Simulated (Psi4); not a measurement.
**BaO (SMILES [O][Ba]) at wB97M-V/def2-TZVP (core potential)**

What is the energy change on altering one bond length of BaO at wB97M-V/def2-TZVP (core potential)? 

The results are computed with Psi4 1.11.

1 further run of the same task is left out (it didn't finish).

## Step 1: The molecule

BaO has 2 atoms, charge 0, and is taken as a singlet. As SMILES, `[O][Ba]`. Geometry: relaxed at PBE0-D4/def2-TZVP.

Bond lengths: O1–Ba2 1.925 Å.

## Step 2: The energy at wB97M-V/def2-TZVP (core potential)

bao.inp reads:

```
memory 1600 MB

molecule geom {
  0 1
  O      0.000000     0.000000     0.087670
  Ba     0.000000     0.000000     2.013040
  symmetry c1
  no_reorient
  no_com
}

set {
  basis def2-TZVP
  reference rks
  puream true
  e_convergence 1e-09
  d_convergence 1e-08
  scf_type pk
  dft_radial_points 99
  dft_spherical_points 590
}

energy("wb97m-v")
```

On the command line:

```
$ psi4 bao.inp bao.out -n 1
```

bao.out, cut to the lines that bear on the results:

```text
[...]
    !!!  WARNING: ECP capability is in beta. Please check occupations closely.  !!!
[...]
  Running in c1 symmetry.
[...]
  Nuclear repulsion =   21.987554004477058
[...]
  Multiplicity = 1
[...]
  Nalpha       = 9
  Nbeta        = 9
[...]
    Number of basis functions: 71
[...]
   @RKS iter   1:  -100.09486520223030    1.58013e-02   1.59157e-02 DIIS/ADIIS
[...]
   @RKS iter  14:  -100.65846304052357   -3.42482e-12   3.04815e-09 DIIS
[...]
    Orbital Energies [Eh]
    ---------------------
    Doubly Occupied:
       1A    -19.169353     2A     -1.346427     3A     -0.939045
       4A     -0.741609     5A     -0.741609     6A     -0.656940
       7A     -0.286304     8A     -0.286304     9A     -0.251982
[...]
  @RKS Final Energy:  -100.65846304052357
   => Energetics <=
    Nuclear Repulsion Energy =             21.9875540044770581
    One-Electron Energy =                -191.3717107114354121
    Two-Electron Energy =                  76.9948024103738220
    DFT Exchange-Correlation Energy =      -8.3403755605433982
    Empirical Dispersion Energy =           0.0000000000000000
    VV10 Nonlocal Energy =                  0.0712668166043497
    Total Energy =                       -100.6584630405235714
[...]
 Multipole Moments:
 ------------------------------------------------------------------------------------
     Multipole            Electronic (a.u.)      Nuclear  (a.u.)        Total (a.u.)
 ------------------------------------------------------------------------------------
 L = 1.  Multiply by 2.5417464519 to convert [e a0] to [Debye]
 Dipole X            :         -0.0000001            0.0000000           -0.0000001
 Dipole Y            :          0.0000000            0.0000000            0.0000000
 Dipole Z            :        -36.1082939           39.3663211            3.2580272
 Magnitude           :                                                    3.2580272
[...]
```

It took 26 s on 1 thread of AMD EPYC 7R43 (Zen 3), shared host; peak memory 0.78 GiB.

## Step 3: The distorted shape at the same level

bao.in reads:

```
memory 1600 mb

molecule geom {
  O      0.000000     0.000000    -0.489960
  Ba     0.000000     0.000000     2.013040
  units angstrom
  symmetry c1
}

set {
  puream true
  e_convergence 1e-09
  d_convergence 1e-08
  scf_type pk
  dft_radial_points 99
  dft_spherical_points 590
}

energy('wb97m-v/def2-TZVP')
```

On the command line:

```
$ psi4 bao.in bao.out -n 1
```

bao.out, cut to the lines that bear on the results:

```text
[...]
    !!!  WARNING: ECP capability is in beta. Please check occupations closely.  !!!
[...]
  Running in c1 symmetry.
[...]
  Nuclear repulsion =   16.913374691809825
[...]
  Multiplicity = 1
[...]
  Nalpha       = 9
  Nbeta        = 9
[...]
    Number of basis functions: 71
[...]
   @RKS iter   1:   -99.95126633869477    6.87074e-03   1.54839e-02 DIIS/ADIIS
[...]
   @RKS iter  16:  -100.57640928884499   -1.10987e-11   3.14161e-09 DIIS
[...]
    Orbital Energies [Eh]
    ---------------------
    Doubly Occupied:
       1A    -19.152179     2A     -1.422361     3A     -0.842479
       4A     -0.817672     5A     -0.817672     6A     -0.760815
       7A     -0.220441     8A     -0.214564     9A     -0.214564
[...]
  @RKS Final Energy:  -100.57640928884499
   => Energetics <=
    Nuclear Repulsion Energy =             16.9133746918098247
    One-Electron Energy =                -181.0659054986095384
    Two-Electron Energy =                  71.6895143409519875
    DFT Exchange-Correlation Energy =      -8.1852661384027616
    Empirical Dispersion Energy =           0.0000000000000000
    VV10 Nonlocal Energy =                  0.0718733154055120
    Total Energy =                       -100.5764092888449852
[...]
 Multipole Moments:
 ------------------------------------------------------------------------------------
     Multipole            Electronic (a.u.)      Nuclear  (a.u.)        Total (a.u.)
 ------------------------------------------------------------------------------------
 L = 1.  Multiply by 2.5417464519 to convert [e a0] to [Debye]
 Dipole X            :          0.0000000            0.0000000            0.0000000
 Dipole Y            :         -0.0000000            0.0000000           -0.0000000
 Dipole Z            :         34.0316105          -28.9912656            5.0403449
 Magnitude           :                                                    5.0403449
[...]
```

It took 29 s on 1 thread of AMD EPYC 7R43 (Zen 3), shared host; peak memory 0.76 GiB.

## Step 4: What came out

At wB97M-V/def2-TZVP (core potential):

| quantity | value |
| --- | --- |
| first shape: total energy | -100.65846 Eh |
| first shape: dipole moment | 8.28 D |
| first shape: HOMO energy | -6.86 eV |
| first shape: LUMO energy | -0.55 eV |
| first shape: HOMO–LUMO gap | 6.31 eV |
| distorted shape: total energy | -100.57641 Eh |
| distorted shape: dipole moment | 12.81 D |
| distorted shape: HOMO energy | -5.84 eV |
| distorted shape: LUMO energy | -1.15 eV |
| distorted shape: HOMO–LUMO gap | 4.68 eV |
| energy change with the O1–Ba2 bond stretched from 1.925 to 2.503 Å | 2.233 eV |

With the O1–Ba2 bond stretched from 1.925 to 2.503 Å the energy rises by 2.23 eV (215 kJ/mol). The first shape isn't relaxed at this level, so the change isn't measured from a minimum.
